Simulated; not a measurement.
# InP3: what a guessed cell relaxes into

Aim: relax a trial structure of InP3 and see where it ends.

Method: DFT PBE, scalar-relativistic, plane waves, PAW.

### Step 1. Starting point

The structure is orthorhombic, space group Pmmm (No. 47). Conventional cell: a = 3.514 Å, b = 3.668 Å, c = 7.611 Å, α = 90.00°, β = 90.00°, γ = 90.00°. In (site symmetry mmm) is surrounded by 4 P at 1.76 to 1.83 Å. Around P (site symmetry mmm) lie 2 In at 1.83 Å. P (site symmetry mm2) has 1 In at 1.76 Å as nearest neighbours.

As a file:

```
CELL_PARAMETERS angstrom
3.51359 0.00000 0.00000
0.00000 3.66767 0.00000
0.00000 0.00000 7.61117
ATOMIC_POSITIONS crystal
In 0.00000 0.00000 0.00000
P 0.00000 0.50000 0.00000
P 0.00000 0.00000 0.23125
P 0.00000 0.00000 0.76875
```

Recipe of the guess: random cell by space group and Wyckoff sites (Pmmm, No. 47). Its size is a rough estimate.

### Step 2. The guess as it stands, on a coarse mesh

File input.yaml:

```yaml
crystal:
  lattice:
    - [3.51359045, 0.0, 0.0]
    - [0.0, 3.66766555, 0.0]
    - [0.0, 0.0, 7.61117389]
  atoms:
    - { symbol: In, position: [0.0, 0.0, 0.0] }
    - { symbol: P, position: [0.0, 0.5, 0.0] }
    - { symbol: P, position: [0.0, 0.0, 0.23124599] }
    - { symbol: P, position: [0.0, 0.0, 0.76875401] }
basis:
  ecutwfc: 420
kpoints:
  mp_grid: { grid: [6, 6, 2] }
hamiltonian:
  xc: pbe
scf:
  occupations: { method: gaussian, width: 0.1 }
  lower_state_search: "off"
output:
  forces: true
  stress: true
  eigenvalues: true
```

Run with:

```bash
dft run input.yaml --threads 1 --pin off --max-ram 2560MiB --backend cpu --events-out ev --progress --plain --runs-dir out
```

The log of the run (excerpt; [...] marks lines left out):

```text
[...]
SCF converged after 7 iterations
Free energy (F): -7836.243279 eV
[...]
E sigma→0 (E₀):  -7836.236661 eV
Entropy (-TS):   -0.013235 eV (-3.309 meV/atom)
Fermi energy:    5.528680 eV
[...]
--- Forces (eV/Å), atoms counted from 1 ---
  atom   1  In     0.00000000     0.00000000     0.00000000
  atom   2  P      0.00000000     0.00000000     0.00000000
  atom   3  P     -0.00000000     0.00000000    30.59231477
  atom   4  P      0.00000000     0.00000000   -30.59231477
[...]
--- Stress (GPa, compression-positive) ---
       -1.878062       0.000000       0.000000
        0.000000     128.960564      -0.000000
        0.000000      -0.000000     176.138539
  P = ⅓ Tr σ = 101.0737 GPa (1010.737 kbar)
--- Band table (eV; the first three rows and the last of 32) ---
  k-point 0: bands = ["-16.7931", "-14.9538", "-14.6740", "-13.5437", "-13.2411", "-9.6560", "-6.6419", "-1.4953", "-1.1798", "1.6138", "2.6428", "3.8365", "5.4298", "5.6483", "6.4255", "6.9986", "7.2203", "8.7412"]
[...]
```

Run time: 3 s. Hardware: 1 thread of Intel Xeon Platinum 8488C (Sapphire Rapids), shared host; peak memory 0.39 GiB.

From the probe: pressure 101.1 GPa, largest force 30.59 eV/Å, gap on this mesh none (metal). A cheap, loose relaxation comes first.

### Step 3. A loose first relaxation

input.yaml: that of step 2 with these lines changed.

```diff
@@ -23 +23,6 @@
   eigenvalues: true
+relax:
+  adjacent_minimum: "off"
+  f_tol: 0.04
+  max_steps: 70
+  cell: { stress_tol: 0.4 }
```

Run with:

```bash
dft run input.yaml --threads 1 --pin off --max-ram 2560MiB --backend cpu --events-out ev --progress --plain --runs-dir out
```

The log of the run:

```text
Warning: RAYON_NUM_THREADS=1 ignored (pool sized by the plan → 1); use --threads N
Engine: dft, x86_64-unknown-linux-gnu
Pseudopotentials: kind: paw
Pseudopotential: In, paw, valence charge 13, recommended cutoff 420 eV (normal), In.paw
Pseudopotential: P, paw, valence charge 5, recommended cutoff 420 eV (normal), P.paw
Functional definition: PBE
  parameter kappa = 0.804
  parameter beta = 0.06672455060314922
  exchange = pbe_x(kappa = kappa, mu = beta*pi^2/3)
  correlation = pbe_c(beta = beta)
Crystal: 4 atoms, lattice volume = 98.083 Å³
Basis set: ecut = 420 eV, 1927 PW (Γ), exchange–correlation on 48×50×108 points (8 copies of the dense FFT grid, shifted against one another)
Bands: 18, of which v1, the nominal top of the filled ones, is band 14 counted from 1 (13 counted from 0)
Symmetry: 8 space group operations
Space group: Pmmm (ITA 47), of the structure as read, at distance tolerance 4.6e-5 Å
k-points: 32 of 72
Non-local potential: In, projectors of the file, l = 0: 2, l = 1: 2, l = 2: 2, l = 3: 2
Non-local potential: P, projectors of the file, l = 0: 2, l = 1: 2, l = 2: 2
PAW form: soft (Blöchl's): semilocal exchange-correlation on the pseudo side does not see the compensation charge
PAW one-centre angular grid: In, 590 points (default); XC on 64 Gauss nodes
PAW one-centre angular grid: P, 110 points (default); XC on 64 Gauss nodes
Initial density: superposition of atomic densities (neutral atoms: chi_scale 0, normalization atom), corrected by the library's trained network
Initial wavefunctions: pseudopotential atomic-orbital guess
Functional: x = pbe(κ = 0.804, μ = 0.2195149727645171), c = pbe(β = 0.06672455060314922)
SCF iter   1: F=—  HF=-7836.292703 eV  |F-HF|=—  |Δ(HF+E_count)|=         —  Δρ=1.20e-2  dr2=2.43e-1  ethr=1.77e-3  ⟨swp⟩=10.4  Hψ=4703  notcnv=0
preconditioner: auto → LDOS  [metal: Δε(μ)=0.011 eV  Ē_g=12.590 eV  σ=0.100 eV  W_gap=0.06  n_scr=16 (ndim 8)  ℏωp=19.1 eV  f_vac=0.156  D(μ)=3.00/eV (n_scr^D=16)  β→1.0]
SCF iter   2: F=—  HF=-7836.246276 eV  |F-HF|=—  |Δ(HF+E_count)|=   4.64e-2  Δρ=3.68e-3  dr2=1.71e-2  ethr=8.69e-4  ⟨swp⟩=3.7  Hψ=1452  notcnv=0  defer=4
SCF iter   3: F=—  HF=-7836.244872 eV  |F-HF|=—  |Δ(HF+E_count)|=   1.40e-3  Δρ=2.16e-3  dr2=3.68e-3  ethr=6.10e-5  ⟨swp⟩=2.8  Hψ=1158  notcnv=0  defer=4
SCF iter   4: F=—  HF=-7836.243474 eV  |F-HF|=—  |Δ(HF+E_count)|=   1.40e-3  Δρ=3.66e-4  dr2=2.36e-4  ethr=1.31e-5  ⟨swp⟩=2.7  Hψ=1097  notcnv=0  defer=4
SCF iter   5: F=—  HF=-7836.243444 eV  |F-HF|=—  |Δ(HF+E_count)|=   3.02e-5  Δρ=1.07e-4  dr2=1.84e-5  ethr=8.43e-7  ⟨swp⟩=3.0  Hψ=977  notcnv=0  defer=4
SCF iter   6: F=—  HF=-7836.243279 eV  |F-HF|=—  |Δ(HF+E_count)|=   1.65e-4  Δρ=2.98e-5  dr2=8.43e-7  ethr=6.55e-8  ⟨swp⟩=2.9  Hψ=902  notcnv=0  defer=4
SCF iter   7: F=-7836.243279 eV  HF=-7836.243279 eV  |F-HF|=4.19e-9  |Δ(HF+E_count)|=   1.79e-8  Δρ=3.73e-6  dr2=1.42e-8  ethr=3.57e-10  ⟨swp⟩=12.3  Hψ=4084  notcnv=0
SCF 1 converged in 7 iterations: F = -7836.243279 eV  dr2 = 1.42e-8
relax step   1: F+E_penalty+E_count = -7836.24327857 eV  Δ(F+E_penalty+E_count) = +0.000e0 eV  max|allowed force component| = 3.059e1 eV/Å  Δτ_max = 0.0000 Å  P = +101.074 GPa  Ω = 98.083 Å³  (7 SCF iters, dr2 threshold 1.00e-7 eV, accepted)
Crystal: 4 atoms, lattice volume = 104.762 Å³
Basis set: ecut = 420 eV, 2041 PW (Γ), exchange–correlation on 48×50×108 points (8 copies of the dense FFT grid, shifted against one another)
Initial density: handed on by an earlier stage of this run
Initial wavefunctions: those handed on with the density
iter 1 solved again at ethr=1.02e-3 eV; its pass at ethr=3.10e-3 eV (dr2=2.86e-1 eV) is discarded
SCF iter   1: F=—  HF=-7848.625958 eV  |F-HF|=—  |Δ(HF+E_count)|=         —  Δρ=1.46e-2  dr2=2.91e-1  ethr=1.02e-3  ⟨swp⟩=1.2  Hψ=4701  notcnv=0
preconditioner: auto → LDOS  [metal: Δε(μ)=0.023 eV  Ē_g=12.085 eV  σ=0.100 eV  W_gap=0.13  n_scr=16 (ndim 8)  ℏωp=19.2 eV  f_vac=0.126  D(μ)=4.44/eV (n_scr^D=38)  β→1.0]
SCF iter   2: F=—  HF=-7848.542341 eV  |F-HF|=—  |Δ(HF+E_count)|=   8.36e-2  Δρ=4.06e-3  dr2=1.52e-2  ethr=1.02e-3  ⟨swp⟩=3.5  Hψ=1233  notcnv=0
SCF iter   3: F=—  HF=-7848.544868 eV  |F-HF|=—  |Δ(HF+E_count)|=   2.53e-3  Δρ=1.71e-3  dr2=3.56e-3  ethr=5.44e-5  ⟨swp⟩=2.8  Hψ=1186  notcnv=0
SCF iter   4: F=—  HF=-7848.544201 eV  |F-HF|=—  |Δ(HF+E_count)|=   6.67e-4  Δρ=4.45e-4  dr2=2.25e-4  ethr=1.27e-5  ⟨swp⟩=2.1  Hψ=1032  notcnv=0
SCF iter   5: F=—  HF=-7848.544085 eV  |F-HF|=—  |Δ(HF+E_count)|=   1.16e-4  Δρ=1.26e-4  dr2=2.88e-5  ethr=8.03e-7  ⟨swp⟩=2.7  Hψ=1088  notcnv=0
SCF iter   6: F=—  HF=-7848.544080 eV  |F-HF|=—  |Δ(HF+E_count)|=   5.55e-6  Δρ=2.23e-5  dr2=5.42e-7  ethr=1.03e-7  ⟨swp⟩=3.6  Hψ=1192  notcnv=0
SCF iter   7: F=-7848.544080 eV  HF=-7848.544080 eV  |F-HF|=3.43e-8  |Δ(HF+E_count)|=   2.74e-7  Δρ=5.76e-6  dr2=7.80e-8  ethr=1.43e-9  ⟨swp⟩=9.3  Hψ=3175  notcnv=0
the search or the solves at the SCF's close seem to have found levels that the self-consistency loop had missed (the run counts 2). By its estimate they hold under 1e-12 electrons; where the run keeps them, the occupations were computed again with them
SCF 2 converged in 7 iterations: F = -7848.544080 eV  dr2 = 7.80e-8
relax step   2: F+E_penalty+E_count = -7848.54408018 eV  Δ(F+E_penalty+E_count) = -1.230e1 eV  max|allowed force component| = 1.070e1 eV/Å  Δτ_max = 0.1949 Å  P = +52.513 GPa  Ω = 104.762 Å³  energy of the carried Pulay correction = -4.993e-3 eV  (7 SCF iters, dr2 threshold 4.00e-7 eV, accepted)
Crystal: 4 atoms, lattice volume = 112.118 Å³
Basis set: ecut = 420 eV, 2173 PW (Γ), exchange–correlation on 48×50×108 points (8 copies of the dense FFT grid, shifted against one another)
iter 1 solved again at ethr=3.57e-4 eV; its pass at ethr=3.10e-3 eV (dr2=9.99e-2 eV) is discarded
SCF iter   1: F=—  HF=-7853.232288 eV  |F-HF|=—  |Δ(HF+E_count)|=         —  Δρ=8.48e-3  dr2=1.01e-1  ethr=3.57e-4  ⟨swp⟩=1.5  Hψ=4430  notcnv=0
preconditioner: auto → LDOS  [metal: Δε(μ)=0.020 eV  Ē_g=11.144 eV  σ=0.100 eV  W_gap=0.11  n_scr=16 (ndim 8)  ℏωp=18.6 eV  f_vac=0.119  D(μ)=2.73/eV (n_scr^D=16)  β→1.0]
SCF iter   2: F=—  HF=-7853.200225 eV  |F-HF|=—  |Δ(HF+E_count)|=   3.21e-2  Δρ=2.86e-3  dr2=5.87e-3  ethr=3.57e-4  ⟨swp⟩=2.3  Hψ=1180  notcnv=0
SCF iter   3: F=—  HF=-7853.199544 eV  |F-HF|=—  |Δ(HF+E_count)|=   6.81e-4  Δρ=8.45e-4  dr2=7.55e-4  ethr=2.10e-5  ⟨swp⟩=2.3  Hψ=1058  notcnv=0
SCF iter   4: F=—  HF=-7853.199370 eV  |F-HF|=—  |Δ(HF+E_count)|=   1.74e-4  Δρ=1.94e-4  dr2=8.48e-5  ethr=2.70e-6  ⟨swp⟩=2.1  Hψ=1023  notcnv=0
SCF iter   5: F=—  HF=-7853.199321 eV  |F-HF|=—  |Δ(HF+E_count)|=   4.93e-5  Δρ=5.15e-5  dr2=6.64e-6  ethr=3.03e-7  ⟨swp⟩=2.5  Hψ=892  notcnv=0
SCF iter   6: F=—  HF=-7853.199322 eV  |F-HF|=—  |Δ(HF+E_count)|=   6.41e-7  Δρ=1.67e-5  dr2=4.17e-7  ethr=2.37e-8  ⟨swp⟩=2.5  Hψ=877  notcnv=0
SCF iter   7: F=-7853.199322 eV  HF=-7853.199322 eV  |F-HF|=1.14e-8  |Δ(HF+E_count)|=   9.00e-8  Δρ=3.62e-6  dr2=1.23e-8  ethr=1.43e-9  ⟨swp⟩=7.7  Hψ=2906  notcnv=0
SCF 3 converged in 7 iterations: F = -7853.199322 eV  dr2 = 1.23e-8
relax step   3: F+E_penalty+E_count = -7853.19932167 eV  Δ(F+E_penalty+E_count) = -4.655e0 eV  max|allowed force component| = 5.323e0 eV/Å  Δτ_max = 0.0840 Å  P = +31.017 GPa  Ω = 112.118 Å³  energy of the carried Pulay correction = -1.013e-2 eV  (7 SCF iters, dr2 threshold 4.00e-7 eV, accepted)
[... from here on, the SCF cycles and remarks between the steps are left out ...]
relax step   4: F+E_penalty+E_count = -7855.72015213 eV  Δ(F+E_penalty+E_count) = -2.521e0 eV  max|allowed force component| = 2.534e0 eV/Å  Δτ_max = 0.0764 Å  P = +18.078 GPa  Ω = 118.087 Å³  energy of the carried Pulay correction = -1.404e-2 eV  (7 SCF iters, dr2 threshold 4.00e-7 eV, accepted)
relax step   5: F+E_penalty+E_count = -7857.17373191 eV  Δ(F+E_penalty+E_count) = -1.454e0 eV  max|allowed force component| = 1.091e0 eV/Å  Δτ_max = 0.0589 Å  P = +9.632 GPa  Ω = 123.095 Å³  energy of the carried Pulay correction = -1.716e-2 eV  (6 SCF iters, dr2 threshold 4.00e-7 eV, accepted)
relax step   6: F+E_penalty+E_count = -7858.14838720 eV  Δ(F+E_penalty+E_count) = -9.747e-1 eV  max|allowed force component| = 6.532e-1 eV/Å  Δτ_max = 0.0515 Å  P = +4.115 GPa  Ω = 125.196 Å³  energy of the carried Pulay correction = -1.842e-2 eV  (7 SCF iters, dr2 threshold 4.00e-7 eV, accepted)
relax step   7: F+E_penalty+E_count = -7858.86421572 eV  Δ(F+E_penalty+E_count) = -7.158e-1 eV  max|allowed force component| = 3.497e-1 eV/Å  Δτ_max = 0.0560 Å  P = +0.551 GPa  Ω = 122.680 Å³  energy of the carried Pulay correction = -1.690e-2 eV  (6 SCF iters, dr2 threshold 4.00e-7 eV, accepted)
relax step   8: F+E_penalty+E_count = -7859.42670196 eV  Δ(F+E_penalty+E_count) = -5.625e-1 eV  max|allowed force component| = 5.602e-1 eV/Å  Δτ_max = 0.0470 Å  P = -0.997 GPa  Ω = 117.661 Å³  energy of the carried Pulay correction = -1.376e-2 eV  (6 SCF iters, dr2 threshold 4.00e-7 eV, accepted)
relax step   9: F+E_penalty+E_count = -7860.11254802 eV  Δ(F+E_penalty+E_count) = -6.858e-1 eV  max|allowed force component| = 1.055e0 eV/Å  Δτ_max = 0.0483 Å  P = -1.800 GPa  Ω = 111.809 Å³  energy of the carried Pulay correction = -9.917e-3 eV  (6 SCF iters, dr2 threshold 4.00e-7 eV, accepted)
relax step  10: F+E_penalty+E_count = -7860.76213828 eV  Δ(F+E_penalty+E_count) = -6.496e-1 eV  max|allowed force component| = 1.586e0 eV/Å  Δτ_max = 0.0663 Å  P = -1.205 GPa  Ω = 105.304 Å³  energy of the carried Pulay correction = -5.383e-3 eV  (7 SCF iters, dr2 threshold 4.00e-7 eV, accepted)
relax step  11: F+E_penalty+E_count = -7861.54760208 eV  Δ(F+E_penalty+E_count) = -7.855e-1 eV  max|allowed force component| = 1.214e0 eV/Å  Δτ_max = 0.1911 Å  P = +2.216 GPa  Ω = 96.728 Å³  energy of the carried Pulay correction = +1.054e-3 eV  (7 SCF iters, dr2 threshold 4.00e-7 eV, accepted)
relax step  12: F+E_penalty+E_count = -7861.22155952 eV  Δ(F+E_penalty+E_count) = +3.260e-1 eV  max|allowed force component| = 4.426e0 eV/Å  Δτ_max = 0.1947 Å  P = +10.191 GPa  Ω = 93.838 Å³  energy of the carried Pulay correction = +3.353e-3 eV  (8 SCF iters, dr2 threshold 4.00e-7 eV, rejected (line search))
relax step  13: F+E_penalty+E_count = -7861.72587564 eV  Δ(F+E_penalty+E_count) = -1.783e-1 eV  max|allowed force component| = 6.853e-1 eV/Å  Δτ_max = 0.0811 Å  P = -0.175 GPa  Ω = 101.266 Å³  energy of the carried Pulay correction = -2.421e-3 eV  (9 SCF iters, accepted)
relax step  14: F+E_penalty+E_count = -7861.79679394 eV  Δ(F+E_penalty+E_count) = -7.092e-2 eV  max|allowed force component| = 2.344e-1 eV/Å  Δτ_max = 0.0594 Å  P = -0.412 GPa  Ω = 103.504 Å³  energy of the carried Pulay correction = -4.078e-3 eV  (7 SCF iters, dr2 threshold 4.00e-7 eV, accepted)
relax step  15: F+E_penalty+E_count = -7861.81902203 eV  Δ(F+E_penalty+E_count) = -2.223e-2 eV  max|allowed force component| = 1.636e-1 eV/Å  Δτ_max = 0.0318 Å  P = +0.113 GPa  Ω = 104.310 Å³  energy of the carried Pulay correction = -4.665e-3 eV  (7 SCF iters, dr2 threshold 4.00e-7 eV, accepted)
relax step  16: F+E_penalty+E_count = -7861.82174945 eV  Δ(F+E_penalty+E_count) = -2.727e-3 eV  max|allowed force component| = 4.073e-2 eV/Å  Δτ_max = 0.0101 Å  P = -0.024 GPa  Ω = 104.069 Å³  energy of the carried Pulay correction = -4.490e-3 eV  (5 SCF iters, dr2 threshold 4.00e-7 eV, accepted)
relax step  17: F+E_penalty+E_count = -7861.82172640 eV  Δ(F+E_penalty+E_count) = +2.305e-5 eV  max|allowed force component| = 2.093e-2 eV/Å  Δτ_max = 0.0021 Å  P = -0.007 GPa  Ω = 104.141 Å³  energy of the carried Pulay correction = -4.542e-3 eV  (6 SCF iters, dr2 threshold 1.04e-7 eV, accepted)
relax step  18: F+E_penalty+E_count = -7862.11467631 eV  Δ(F+E_penalty+E_count) = -2.929e-1 eV  max|allowed force component| = 2.631e-2 eV/Å  Δτ_max = 0.0000 Å  P = +2.689 GPa  Ω = 104.141 Å³  stress off target by 7.30e0 GPa  SCF on the basis re-selected at this cell (its energy is not comparable with the rows above)  (7 SCF iters)
relax step  19: F+E_penalty+E_count = -7862.22503378 eV  Δ(F+E_penalty+E_count) = -1.104e-1 eV  max|allowed force component| = 4.340e-2 eV/Å  Δτ_max = 0.0063 Å  P = +1.371 GPa  Ω = 107.714 Å³  energy of the carried Pulay correction = -7.558e-4 eV  (6 SCF iters, dr2 threshold 4.00e-7 eV, accepted)
relax step  20: F+E_penalty+E_count = -7862.27060106 eV  Δ(F+E_penalty+E_count) = -4.557e-2 eV  max|allowed force component| = 3.122e-2 eV/Å  Δτ_max = 0.0062 Å  P = +0.297 GPa  Ω = 110.626 Å³  energy of the carried Pulay correction = -1.578e-3 eV  (6 SCF iters, dr2 threshold 4.00e-7 eV, accepted)
relax step  21: F+E_penalty+E_count = -7862.27123244 eV  Δ(F+E_penalty+E_count) = -6.314e-4 eV  max|allowed force component| = 1.599e-2 eV/Å  Δτ_max = 0.0050 Å  P = -0.078 GPa  Ω = 111.761 Å³  energy of the carried Pulay correction = -1.931e-3 eV  (5 SCF iters, dr2 threshold 4.00e-7 eV, accepted)
iter 1 solved again at ethr=3.44e-7 eV; its pass at ethr=3.10e-3 eV (dr2=9.62e-5 eV) is discarded
SCF iter   1: F=—  HF=-7862.273366 eV  |F-HF|=—  |Δ(HF+E_count)|=         —  Δρ=9.76e-5  dr2=1.58e-6  ethr=3.44e-7  ⟨swp⟩=4.1  Hψ=5451  notcnv=0
preconditioner: auto → LDOS  [metal: Δε(μ)=0.069 eV  Ē_g=10.676 eV  σ=0.100 eV  W_gap=0.37  n_scr=14 (ndim 8)  ℏωp=18.6 eV  f_vac=0.124  D(μ)=2.34/eV (n_scr^D=10)  β→1.0]
SCF iter   2: F=—  HF=-7862.273365 eV  |F-HF|=—  |Δ(HF+E_count)|=   8.62e-7  Δρ=2.86e-5  dr2=7.68e-7  ethr=5.66e-9  ⟨swp⟩=2.9  Hψ=1110  notcnv=0
SCF iter   3: F=—  HF=-7862.273365 eV  |F-HF|=—  |Δ(HF+E_count)|=   2.94e-7  Δρ=8.46e-6  dr2=7.51e-8  ethr=2.74e-9  ⟨swp⟩=2.0  Hψ=1032  notcnv=0
SCF iter   4: F=-7862.273365 eV  HF=-7862.273365 eV  |F-HF|=1.22e-9  |Δ(HF+E_count)|=   1.64e-9  Δρ=1.84e-6  dr2=2.46e-9  ethr=9.14e-12  ⟨swp⟩=7.0  Hψ=3669  notcnv=0
SCF 22 converged in 4 iterations: F = -7862.273365 eV  dr2 = 2.46e-9
relax step  22: F+E_penalty+E_count = -7862.27336473 eV  Δ(F+E_penalty+E_count) = -2.132e-3 eV  max|allowed force component| = 1.599e-2 eV/Å  Δτ_max = 0.0000 Å  P = -0.081 GPa  Ω = 111.761 Å³  stress off target by 2.21e-1 GPa  SCF on the basis re-selected at this cell (its energy is not comparable with the rows above)  (4 SCF iters)
basis re-selected at this cell: Δ(F+E_penalty+E_count) = -2.132e-3 eV, ΔP = -0.003 GPa vs the last step (what re-selecting the basis moved, of the pressure what is left beyond the Pulay correction that the steps carried, after the strain that the cell walked since its last selection, with what the two solves' SCF thresholds leave and, on support functions, any second-order correction that the steps lacked; it is no measure of the basis error at this ecutwfc). This SCF's stress stands 2.21e-1 GPa from its target on what of the cell is left free (relax.cell.stress_tol is 4.00e-1 GPa) and its largest allowed force component is 1.60e-2 eV/Å (relax.f_tol is 4.00e-2 eV/Å): within both
SCF converged after 4 iterations
Free energy (F): -7862.273365 eV
Harris-Foulkes:  -7862.273365 eV  (|F-HF|=1.22e-9)
Internal energy: -7862.261670 eV  (E = F + TS)
E sigma→0 (E₀):  -7862.267517 eV
Entropy (-TS):   -0.011695 eV (-2.924 meV/atom)
Fermi energy:    4.322537 eV
--- Per-component energies (eV) ---
  E_band       = -112.449269
  E_kinetic    = 445.758429
  E_local      = -2340.084317  (includes V_loc(G=0)·N_el)
  E_nonlocal   = 467.921909
  E_hartree    = 956.878298
  E_xc         = -395.860649
  E_vxc        = -276.330829  (∫ρ·V_xc dr)
  E_paw        = -5861.221532  (= ΣΔE_a)
  E_vpaw       = -323.473323  (= ΣTr[D̂ρ^β])
  E_aug_tail   = 0.000036  (compensation charges beyond the density's cutoff)
  E_ewald      = -1135.653845
  E_smearing   = -0.011695  (= −TS)
  E_closure    = -0.000000  (closes the sum)
  Σ components = -7862.273365   (vs F -7862.273365, Δ=0.00e0)
--- Forces (eV/Å), atoms counted from 1 ---
  atom   1  In     0.00000000    -0.00000000     0.00000000
  atom   2  P      0.00000000     0.00000000     0.00000000
  atom   3  P     -0.00000000     0.00000000     0.01599352
  atom   4  P      0.00000000    -0.00000000    -0.01599352
  max |Σ_I F_I| component: 1.97e-31 eV/Å
--- Stress (GPa, compression-positive) ---
       -0.221213       0.000000       0.000000
        0.000000       0.058994       0.000000
        0.000000       0.000000      -0.081104
  P = ⅓ Tr σ = -0.0811 GPa (-0.811 kbar)
--- Band table (eV; the first three rows and the last of 32) ---
  k-point 0: bands = ["-11.0801", "-10.2534", "-10.0175", "-9.6487", "-9.5891", "-8.8117", "-6.9312", "-5.0624", "-1.6699", "-0.0534", "1.5375", "1.8901", "2.0025", "4.0589", "5.0963", "8.1160", "9.3336", "10.7342"]
  k-point 1: bands = ["-11.0797", "-10.2450", "-10.0175", "-9.6487", "-9.5891", "-8.7867", "-7.1132", "-4.8552", "-0.5932", "-0.5724", "0.0038", "1.3624", "2.6996", "4.3466", "7.5058", "8.3266", "8.9638", "9.2798"]
  k-point 2: bands = ["-11.0788", "-10.2316", "-10.0186", "-9.6487", "-9.5892", "-8.8004", "-6.9072", "-5.0545", "-2.4238", "0.6234", "1.4354", "2.0180", "2.3600", "3.9946", "5.0222", "8.4920", "9.3356", "10.3612"]
  k-point 31: bands = ["-10.4404", "-10.4016", "-10.0116", "-9.9056", "-9.3573", "-5.5833", "-3.2163", "-1.3950", "-1.1881", "0.2852", "1.2922", "2.3084", "2.4501", "3.4956", "3.8074", "5.5089", "6.6614", "8.8912"]
--- Relaxed structure (20 steps of the walk, 19 accepted, 2 SCFs on fresh bases) ---
  F+E_penalty+E_count = -7862.27336473 eV   max|allowed force component| = 1.599e-2 eV/Å   (the final SCF, on the basis selected at the relaxed cell)
  cell:  # Å, volume = 111.7615 Å³
    - [2.61368204941278, -1.2059608921727775e-33, -1.3459619068452433e-33]
    - [-1.2588437046979566e-33, 5.324132131047098, 1.1483807679204565e-34]
    - [-1.474577144619613e-32, 2.3831305219676664e-34, 8.031385232067533]
  atoms:
    - { symbol: In, position: [-8.667922283715327e-33, 2.2973587400012955e-35, -8.831822221591797e-19] }
    - { symbol: P, position: [-1.054340178546519e-32, 0.5000000000000001, -8.831822221591797e-19] }
    - { symbol: P, position: [9.895550597276094e-33, 2.2973587400012958e-35, 0.36839116779341685] }
    - { symbol: P, position: [9.31577347190442e-33, -6.892076220003886e-35, 0.6316088322065831] }
```

Run time: 72 s. Hardware: 1 thread of Intel Xeon Platinum 8488C (Sapphire Rapids), shared host; peak memory 0.41 GiB.

The steps of the relaxation:

| step | E - E(step 1) (eV/cell) | largest force component (eV/Å) | pressure (GPa) | volume (Å³) |
| --- | --- | --- | --- | --- |
| 1 | 0.0000 | 30.5923 | 101.07 | 98.08 |
| 2 | -12.3008 | 10.6984 | 52.51 | 104.76 |
| 3 | -16.9560 | 5.3234 | 31.02 | 112.12 |
| 4 | -19.4769 | 2.5337 | 18.08 | 118.09 |
| 5 | -20.9305 | 1.0905 | 9.63 | 123.10 |
| 6 | -21.9051 | 0.6532 | 4.11 | 125.20 |
| 7 | -22.6209 | 0.3497 | 0.55 | 122.68 |
| 8 | -23.1834 | 0.5602 | -1.00 | 117.66 |
| 9 | -23.8693 | 1.0548 | -1.80 | 111.81 |
| 10 | -24.5189 | 1.5857 | -1.20 | 105.30 |
| 11 | -25.3043 | 1.2140 | 2.22 | 96.73 |
| 12 | -24.9783 | 4.4262 | 10.19 | 93.84 |
| 13 | -25.4826 | 0.6853 | -0.17 | 101.27 |
| 14 | -25.5535 | 0.2344 | -0.41 | 103.50 |
| 15 | -25.5757 | 0.1636 | 0.11 | 104.31 |
| 16 | -25.5785 | 0.0407 | -0.02 | 104.07 |
| 17 | -25.5784 | 0.0209 | -0.01 | 104.14 |
| 18 | -25.8714 | 0.0263 | 2.69 | 104.14 |
| 19 | -25.9818 | 0.0434 | 1.37 | 107.71 |
| 20 | -26.0273 | 0.0312 | 0.30 | 110.63 |
| 21 | -26.0280 | 0.0160 | -0.08 | 111.76 |
| 22 | -26.0301 | 0.0160 | -0.08 | 111.76 |

Step 1 is the start. Steps 18, 22 each repeat the geometry before them on a plane-wave basis chosen anew, so the energy can jump there without any move. Step 12 was tried and not accepted.

|  | before | after | change |
| --- | --- | --- | --- |
| a (Å) | 3.514 | 2.614 | -25.6 % |
| b (Å) | 3.668 | 5.324 | +45.2 % |
| c (Å) | 7.611 | 8.031 | +5.5 % |
| volume (Å³/atom) | 24.52 | 27.94 | +13.9 % |
| shortest distance (Å) | 1.760 | 2.114 | +20.1 % |
| space group (0.01 Å) | Pmmm | Pmmm | same |

Forces and stress were held to the start's 8 operations: a distortion of lower symmetry was not tested.

[end of part 1 of 2]
